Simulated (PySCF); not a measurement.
# From one method to the next for SiSe

What do other methods print for SiSe?

The runs use PySCF 2.14.0; method and basis as typed in the scripts.

4 further runs of the same task are left out: 4 that didn't finish.

**1. Starting geometry**

SiSe: 2 atoms, charge 0, spin multiplicity 1.

Bond lengths: Si1–Se2 2.230 Å.

**2. The base run**

File input.py:

```python
from pyscf import gto, scf, mcscf

mol = gto.M(
    atom='Si 0 0 0; Se 0 0 2.23',
    basis='cc-pvdz',
    charge=0,
    spin=0,
    symmetry=True,
    verbose=4,
)
mf = scf.ROHF(mol)
mf.kernel()
mc = mcscf.CASCI(mf, 6, 8)
mc.kernel()
mc.analyze()
mf.dip_moment()
print('orbital energies (hartree):', mf.mo_energy[..., max(0, mol.nelec[1]-3):mol.nelec[0]+3].round(4))
```

The run is started by

```sh
$ OMP_NUM_THREADS=1 python input.py
```

Output:

```text
PySCF version 2.14.0

[INPUT] verbose = 4
[INPUT] num. atoms = 2
[INPUT] num. electrons = 48
[INPUT] charge = 0
[INPUT] spin (= nelec alpha-beta = 2S) = 0
[INPUT] symmetry True subgroup None
[INPUT] Mole.unit = angstrom
[INPUT] Symbol           X                Y                Z      unit          X                Y                Z       unit  Magmom
[INPUT]  1 Si     0.000000000000   0.000000000000   0.000000000000 AA    0.000000000000   0.000000000000   0.000000000000 Bohr   0.0
[INPUT]  2 Se     0.000000000000   0.000000000000   2.230000000000 AA    0.000000000000   0.000000000000   4.214089257780 Bohr   0.0

nuclear repulsion = 112.954418115659
point group symmetry = Coov
symmetry origin: [0.         0.         2.98497989]
symmetry axis x: [1. 0. 0.]
symmetry axis y: [0. 1. 0.]
symmetry axis z: [0. 0. 1.]
num. orbitals of irrep A1 = 19
num. orbitals of irrep E1x = 10
num. orbitals of irrep E1y = 10
num. orbitals of irrep E2x = 3
num. orbitals of irrep E2y = 3
number of shells = 11
number of NR pGTOs = 118
number of NR cGTOs = 45
basis = cc-pvdz
ecp = {}

******** <class 'pyscf.scf.hf_symm.SymAdaptedROHF'> ********
method = SymAdaptedROHF
initial guess = minao
damping factor = 0
level_shift factor = 0
DIIS = <class 'pyscf.scf.diis.CDIIS'>
diis_start_cycle = 1
diis_space = 8
diis_damp = 0
SCF conv_tol = 1e-09
SCF conv_tol_grad = None
SCF max_cycles = 50
direct_scf = True
direct_scf_tol = 1e-13
num. doubly occ = 24  num. singly occ = 0
Freeze 0 electrons in irreps []
    48 free electrons in irreps A1 E1x E1y E2x E2y
Set gradient conv threshold to 3.16228e-05
init E= -2687.69656545289
HOMO (A1) = -0.266452149964259  LUMO (E1y) = -0.0358854504346552
cycle= 1 E= -2688.66117609223  delta_E= -0.965  |g|= 0.406  |ddm|= 0.899
HOMO (E1y) = -0.293185439412485  LUMO (E1y) = -0.037584364691019
cycle= 2 E= -2688.66880542195  delta_E= -0.00763  |g|= 0.443  |ddm|= 0.741
HOMO (E1y) = -0.338320697481897  LUMO (E1y) = -0.00244806009677689
cycle= 3 E= -2688.7475734256  delta_E= -0.0788  |g|= 0.028  |ddm|= 0.342
HOMO (E1y) = -0.343544572978739  LUMO (E1y) = 0.00774995453072991
cycle= 4 E= -2688.74820370402  delta_E= -0.00063  |g|= 0.00832  |ddm|= 0.0492
HOMO (E1y) = -0.344282118989445  LUMO (E1y) = 0.00653154100745368
cycle= 5 E= -2688.74825595693  delta_E= -5.23e-05  |g|= 0.00297  |ddm|= 0.0129
HOMO (E1y) = -0.343545983893797  LUMO (E1y) = 0.00629602113197136
cycle= 6 E= -2688.7482635157  delta_E= -7.56e-06  |g|= 0.0014  |ddm|= 0.00467
HOMO (E1y) = -0.343584962752325  LUMO (E1y) = 0.00615023544116566
cycle= 7 E= -2688.74826624184  delta_E= -2.73e-06  |g|= 0.000322  |ddm|= 0.00383
HOMO (E1y) = -0.343531039843735  LUMO (E1y) = 0.00616976689067816
cycle= 8 E= -2688.74826642904  delta_E= -1.87e-07  |g|= 3.04e-05  |ddm|= 0.00125
HOMO (E1y) = -0.343532759644844  LUMO (E1y) = 0.00617565786136176
cycle= 9 E= -2688.74826642957  delta_E= -5.24e-10  |g|= 6.24e-06  |ddm|= 4.24e-05
HOMO (E1y) = -0.343534139957744  LUMO (E1y) = 0.00617570409374379
Extra cycle  E= -2688.74826642959  delta_E= -2.36e-11  |g|= 2.53e-06  |ddm|= 9.63e-06
converged SCF energy = -2688.74826642959
Symmetries of active orbitals: A1 A1 E1x E1y E1x E1y
Active space CI wfn symmetry = A1

******** <class 'pyscf.mcscf.casci_symm.SymAdaptedCASCI'> ********
CAS (4e+4e, 6o), ncore = 20, nvir = 19
natorb = False
canonicalization = True
sorting_mo_energy = False
******** <class 'pyscf.fci.direct_spin1_symm.FCISolver'> ********
max. cycles = 200
conv_tol = 1e-08
davidson only = False
linear dependence = 1e-12
level shift = 0.001
max iter space = 12
nroots = 1
pspace_size = 400
spin = None
Input CI wfn symmetry = A1
Density matrix diagonal elements [1.98245951 1.98513632 1.94128716 1.94128716 0.07491492 0.07491492]
CASCI converged
CASCI E = -2688.78343572257  E(CI) = -11.3797722896693  S^2 = 0.0000000
Natural occ [1.99882183 1.968774   1.94238784 1.94238784 0.07381425 0.07381425]
Natural orbital (expansion on meta-Lowdin AOs) in CAS space
               #1        #2        #3        #4        #5
0 Si 1s          0.00001  -0.00012  -0.00000   0.00000  -0.00000
0 Si 2s          0.00593   0.01388  -0.00000  -0.00000   0.00000
0 Si 3s          0.26110   0.83160  -0.00000  -0.00000  -0.00000
0 Si 4s         -0.05495   0.02557  -0.00000   0.00000   0.00000
0 Si 2px         0.00000   0.00000  -0.00084  -0.00000  -0.00100
0 Si 2py         0.00000   0.00000  -0.00000  -0.00084   0.00000
0 Si 2pz        -0.00057  -0.00028   0.00000  -0.00000   0.00000
0 Si 3px        -0.00000   0.00000   0.47130  -0.00000   0.86648
0 Si 3py         0.00000  -0.00000   0.00000   0.47130   0.00000
0 Si 3pz         0.37519  -0.51732  -0.00000   0.00000  -0.00000
0 Si 4px         0.00000   0.00000   0.01569   0.00000   0.15803
0 Si 4py         0.00000  -0.00000   0.00000   0.01569   0.00000
0 Si 4pz        -0.04786   0.01575  -0.00000   0.00000   0.00000
0 Si 3dxy       -0.00000  -0.00000  -0.00000   0.00000   0.00000
0 Si 3dyz        0.00000  -0.00000   0.00000   0.07469   0.00000
0 Si 3dz^2       0.05959  -0.03077  -0.00000   0.00000   0.00000
0 Si 3dxz        0.00000   0.00000   0.07469   0.00000  -0.04024
0 Si 3dx2-y2    -0.00000  -0.00000  -0.00000   0.00000   0.00000
1 Se 1s          0.00037   0.00030  -0.00000  -0.00000   0.00000
1 Se 2s         -0.00156  -0.00131   0.00000  -0.00000  -0.00000
1 Se 3s         -0.00126  -0.00014  -0.00000   0.00000   0.00000
1 Se 4s         -0.36195  -0.16958   0.00000  -0.00000  -0.00000
1 Se 5s         -0.03893   0.00945   0.00000  -0.00000  -0.00000
1 Se 2px        -0.00000   0.00000   0.00088  -0.00000  -0.00063
1 Se 2py         0.00000   0.00000  -0.00000   0.00088  -0.00000
1 Se 2pz        -0.00089   0.00038  -0.00000  -0.00000   0.00000
1 Se 3px         0.00000   0.00000  -0.00398   0.00000   0.00205
1 Se 3py        -0.00000   0.00000   0.00000  -0.00398  -0.00000
1 Se 3pz         0.00413  -0.00081  -0.00000   0.00000   0.00000
1 Se 4px        -0.00000  -0.00000   0.87691  -0.00000  -0.46606
1 Se 4py         0.00000   0.00000  -0.00000   0.87691  -0.00000
1 Se 4pz        -0.80317   0.09920   0.00000  -0.00000   0.00000
1 Se 5px         0.00000  -0.00000   0.01529   0.00000  -0.06472
1 Se 5py        -0.00000   0.00000  -0.00000   0.01529  -0.00000
1 Se 5pz         0.03204   0.00203  -0.00000   0.00000  -0.00000
1 Se 3dxy        0.00000  -0.00000   0.00000   0.00000   0.00000
1 Se 3dyz        0.00000   0.00000  -0.00000   0.00073   0.00000
1 Se 3dz^2      -0.00231  -0.00004   0.00000   0.00000  -0.00000
1 Se 3dxz        0.00000   0.00000   0.00073   0.00000   0.00143
1 Se 3dx2-y2     0.00000   0.00000  -0.00000   0.00000   0.00000
1 Se 4dxy       -0.00000   0.00000   0.00000  -0.00000  -0.00000
1 Se 4dyz        0.00000  -0.00000  -0.00000  -0.05319   0.00000
1 Se 4dz^2       0.05919  -0.00896   0.00000  -0.00000   0.00000
1 Se 4dxz       -0.00000   0.00000  -0.05319  -0.00000  -0.03474
1 Se 4dx2-y2    -0.00000  -0.00000   0.00000   0.00000  -0.00000
               #6
0 Si 1s          0.00000
0 Si 2s          0.00000
0 Si 3s         -0.00000
0 Si 4s          0.00000
0 Si 2px        -0.00000
0 Si 2py        -0.00100
0 Si 2pz        -0.00000
0 Si 3px         0.00000
0 Si 3py         0.86648
0 Si 3pz         0.00000
0 Si 4px         0.00000
0 Si 4py         0.15803
0 Si 4pz         0.00000
0 Si 3dxy        0.00000
0 Si 3dyz       -0.04024
0 Si 3dz^2       0.00000
0 Si 3dxz        0.00000
0 Si 3dx2-y2    -0.00000
1 Se 1s         -0.00000
1 Se 2s         -0.00000
1 Se 3s          0.00000
1 Se 4s         -0.00000
1 Se 5s         -0.00000
1 Se 2px        -0.00000
1 Se 2py        -0.00063
1 Se 2pz        -0.00000
1 Se 3px        -0.00000
1 Se 3py         0.00205
1 Se 3pz        -0.00000
1 Se 4px        -0.00000
1 Se 4py        -0.46606
1 Se 4pz        -0.00000
1 Se 5px        -0.00000
1 Se 5py        -0.06472
1 Se 5pz         0.00000
1 Se 3dxy       -0.00000
1 Se 3dyz        0.00143
1 Se 3dz^2       0.00000
1 Se 3dxz       -0.00000
1 Se 3dx2-y2    -0.00000
1 Se 4dxy       -0.00000
1 Se 4dyz       -0.03474
1 Se 4dz^2      -0.00000
1 Se 4dxz        0.00000
1 Se 4dx2-y2     0.00000
<mo_coeff-mcscf|mo_coeff-hf>  1      1        1.00000000
<mo_coeff-mcscf|mo_coeff-hf>  2      2        1.00000000
<mo_coeff-mcscf|mo_coeff-hf>  3      3        1.00000000
<mo_coeff-mcscf|mo_coeff-hf>  4      4        1.00000000
<mo_coeff-mcscf|mo_coeff-hf>  5      5        1.00000000
<mo_coeff-mcscf|mo_coeff-hf>  6      6        1.00000000
<mo_coeff-mcscf|mo_coeff-hf>  7      7        0.99999993
<mo_coeff-mcscf|mo_coeff-hf>  8      8        0.99999993
<mo_coeff-mcscf|mo_coeff-hf>  9      9        0.99999999
<mo_coeff-mcscf|mo_coeff-hf>  10     10       0.99999999
<mo_coeff-mcscf|mo_coeff-hf>  11     11       0.99999966
<mo_coeff-mcscf|mo_coeff-hf>  12     12       1.00000000
<mo_coeff-mcscf|mo_coeff-hf>  13     13       1.00000000
<mo_coeff-mcscf|mo_coeff-hf>  14     14       0.99999966
<mo_coeff-mcscf|mo_coeff-hf>  15     15       0.99999993
<mo_coeff-mcscf|mo_coeff-hf>  16     16       0.99999999
<mo_coeff-mcscf|mo_coeff-hf>  17     17       0.99999999
<mo_coeff-mcscf|mo_coeff-hf>  18     18       1.00000000
<mo_coeff-mcscf|mo_coeff-hf>  19     19       1.00000000
<mo_coeff-mcscf|mo_coeff-hf>  20     20       0.99999993
<mo_coeff-mcscf|mo_coeff-hf>  21     21       1.00000000
<mo_coeff-mcscf|mo_coeff-hf>  22     22       1.00000000
<mo_coeff-mcscf|mo_coeff-hf>  23     23       1.00000000
<mo_coeff-mcscf|mo_coeff-hf>  24     24       1.00000000
<mo_coeff-mcscf|mo_coeff-hf>  25     25       1.00000000
<mo_coeff-mcscf|mo_coeff-hf>  26     26       1.00000000
<mo_coeff-mcscf|mo_coeff-hf>  27     27       0.99954773
<mo_coeff-mcscf|mo_coeff-hf>  28     28       0.99423679
<mo_coeff-mcscf|mo_coeff-hf>  29     29       0.99307707
<mo_coeff-mcscf|mo_coeff-hf>  30     30       0.99646359
<mo_coeff-mcscf|mo_coeff-hf>  31     31       0.99646359
<mo_coeff-mcscf|mo_coeff-hf>  32     32       0.99629162
<mo_coeff-mcscf|mo_coeff-hf>  33     33       0.99629162
<mo_coeff-mcscf|mo_coeff-hf>  34     34       0.99944220
<mo_coeff-mcscf|mo_coeff-hf>  35     35       0.99944220
<mo_coeff-mcscf|mo_coeff-hf>  36     36       0.99690396
<mo_coeff-mcscf|mo_coeff-hf>  37     37       0.99981408
<mo_coeff-mcscf|mo_coeff-hf>  38     38       0.99981408
<mo_coeff-mcscf|mo_coeff-hf>  39     39       0.99807678
<mo_coeff-mcscf|mo_coeff-hf>  40     40       0.99944220
<mo_coeff-mcscf|mo_coeff-hf>  41     41       0.99944220
<mo_coeff-mcscf|mo_coeff-hf>  42     42       0.99860584
<mo_coeff-mcscf|mo_coeff-hf>  43     43       0.99939763
<mo_coeff-mcscf|mo_coeff-hf>  44     44       0.99939763
<mo_coeff-mcscf|mo_coeff-hf>  45     45       0.99970143
** Largest CI components **
  [alpha occ-orbitals] [beta occ-orbitals]            CI coefficient
  [0 1 2 3]            [0 1 2 3]                      -0.961296490156
  [0 1 3 4]            [0 1 3 4]                       0.110621781610
  [0 1 2 5]            [0 1 2 5]                       0.110621781610
 ** Mulliken pop on meta-lowdin orthogonal AOs  **
 ** Mulliken pop  **
pop of  0 Si 1s           2.00000
pop of  0 Si 2s           1.99996
pop of  0 Si 3s           1.78078
pop of  0 Si 4s           0.00763
pop of  0 Si 2px          2.00000
pop of  0 Si 2py          2.00000
pop of  0 Si 2pz          2.00000
pop of  0 Si 3px          0.48688
pop of  0 Si 3py          0.48688
pop of  0 Si 3pz          0.97818
pop of  0 Si 4px          0.00232
pop of  0 Si 4py          0.00232
pop of  0 Si 4pz          0.00642
pop of  0 Si 3dxy         0.00000
pop of  0 Si 3dyz         0.01097
pop of  0 Si 3dz^2        0.01251
pop of  0 Si 3dxz         0.01097
pop of  0 Si 3dx2-y2      0.00000
pop of  1 Se 1s           2.00000
pop of  1 Se 2s           1.99998
pop of  1 Se 3s           1.99983
pop of  1 Se 4s           1.82711
pop of  1 Se 5s           0.00353
pop of  1 Se 2px          2.00000
pop of  1 Se 2py          2.00000
pop of  1 Se 2pz          2.00000
pop of  1 Se 3px          1.99997
pop of  1 Se 3py          1.99997
pop of  1 Se 3pz          1.99996
pop of  1 Se 4px          1.50972
pop of  1 Se 4py          1.50972
pop of  1 Se 4pz          1.34022
pop of  1 Se 5px          0.00079
pop of  1 Se 5py          0.00079
pop of  1 Se 5pz          0.00276
pop of  1 Se 3dxy         1.99997
pop of  1 Se 3dyz         1.99995
pop of  1 Se 3dz^2        1.99991
pop of  1 Se 3dxz         1.99995
pop of  1 Se 3dx2-y2      1.99997
pop of  1 Se 4dxy         0.00003
pop of  1 Se 4dyz         0.00561
pop of  1 Se 4dz^2        0.00881
pop of  1 Se 4dxz         0.00561
pop of  1 Se 4dx2-y2      0.00003
 ** Mulliken atomic charges  **
charge of    0Si =      0.21418
charge of    1Se =     -0.21418
Mulliken spin population analysis on meta-Lowdin AOs:
 ** Mulliken pop on meta-lowdin orthogonal AOs  **
 ** Mulliken pop  **
pop of  0 Si 1s           0.00000
pop of  0 Si 2s           0.00000
pop of  0 Si 3s           0.00000
pop of  0 Si 4s           0.00000
pop of  0 Si 2px          0.00000
pop of  0 Si 2py          0.00000
pop of  0 Si 2pz         -0.00000
pop of  0 Si 3px         -0.00000
pop of  0 Si 3py         -0.00000
pop of  0 Si 3pz          0.00000
pop of  0 Si 4px         -0.00000
pop of  0 Si 4py         -0.00000
pop of  0 Si 4pz          0.00000
pop of  0 Si 3dxy         0.00000
pop of  0 Si 3dyz         0.00000
pop of  0 Si 3dz^2        0.00000
pop of  0 Si 3dxz         0.00000
pop of  0 Si 3dx2-y2      0.00000
pop of  1 Se 1s           0.00000
pop of  1 Se 2s           0.00000
pop of  1 Se 3s           0.00000
pop of  1 Se 4s          -0.00000
pop of  1 Se 5s           0.00000
pop of  1 Se 2px          0.00000
pop of  1 Se 2py         -0.00000
pop of  1 Se 2pz          0.00000
pop of  1 Se 3px         -0.00000
pop of  1 Se 3py         -0.00000
pop of  1 Se 3pz          0.00000
pop of  1 Se 4px          0.00000
pop of  1 Se 4py          0.00000
pop of  1 Se 4pz          0.00000
pop of  1 Se 5px          0.00000
pop of  1 Se 5py         -0.00000
pop of  1 Se 5pz         -0.00000
pop of  1 Se 3dxy         0.00000
pop of  1 Se 3dyz        -0.00000
pop of  1 Se 3dz^2        0.00000
pop of  1 Se 3dxz         0.00000
pop of  1 Se 3dx2-y2     -0.00000
pop of  1 Se 4dxy         0.00000
pop of  1 Se 4dyz        -0.00000
pop of  1 Se 4dz^2       -0.00000
pop of  1 Se 4dxz        -0.00000
pop of  1 Se 4dx2-y2      0.00000
 ** Mulliken atomic charges  **
charge of    0Si =     14.00000
charge of    1Se =     34.00000
spop of 0 Si 1s         0.00000
spop of 0 Si 2s         0.00000
spop of 0 Si 3s         0.00000
spop of 0 Si 4s         0.00000
spop of 0 Si 2px        0.00000
spop of 0 Si 2py        0.00000
spop of 0 Si 2pz       -0.00000
spop of 0 Si 3px       -0.00000
spop of 0 Si 3py       -0.00000
spop of 0 Si 3pz        0.00000
spop of 0 Si 4px       -0.00000
spop of 0 Si 4py       -0.00000
spop of 0 Si 4pz        0.00000
spop of 0 Si 3dxy       0.00000
spop of 0 Si 3dyz       0.00000
spop of 0 Si 3dz^2      0.00000
spop of 0 Si 3dxz       0.00000
spop of 0 Si 3dx2-y2    0.00000
spop of 1 Se 1s         0.00000
spop of 1 Se 2s         0.00000
spop of 1 Se 3s         0.00000
spop of 1 Se 4s        -0.00000
spop of 1 Se 5s         0.00000
spop of 1 Se 2px        0.00000
spop of 1 Se 2py       -0.00000
spop of 1 Se 2pz        0.00000
spop of 1 Se 3px       -0.00000
spop of 1 Se 3py       -0.00000
spop of 1 Se 3pz        0.00000
spop of 1 Se 4px        0.00000
spop of 1 Se 4py        0.00000
spop of 1 Se 4pz        0.00000
spop of 1 Se 5px        0.00000
spop of 1 Se 5py       -0.00000
spop of 1 Se 5pz       -0.00000
spop of 1 Se 3dxy       0.00000
spop of 1 Se 3dyz      -0.00000
spop of 1 Se 3dz^2      0.00000
spop of 1 Se 3dxz       0.00000
spop of 1 Se 3dx2-y2   -0.00000
spop of 1 Se 4dxy       0.00000
spop of 1 Se 4dyz      -0.00000
spop of 1 Se 4dz^2     -0.00000
spop of 1 Se 4dxz      -0.00000
spop of 1 Se 4dx2-y2    0.00000
Mulliken atomic spins:
spin of  0Si =     -0.00000
spin of  1Se =      0.00000
Dipole moment(X, Y, Z, Debye):  0.00000,  0.00000, -2.85144
orbital energies (hartree): [-0.372  -0.3435 -0.3435  0.0062  0.0062  0.141 ]
```

Wall time 1 s (1 thread of Arm Neoverse V2, shared host); peak memory 0.12 GiB.

In short: E(SCF) = -2688.748266 Eh, 9 cycles, E(CAS) − E(SCF) = -0.03517 Eh, μ = 2.85 D (of the SCF density).

The bond length is a typed value, not an optimised one.

Natural occupations of the active orbitals: 2.00, 1.97, 1.94, 1.94, 0.07, 0.07. All lie within 0.1 of a whole number.

(Continued in part 2 of 3.)
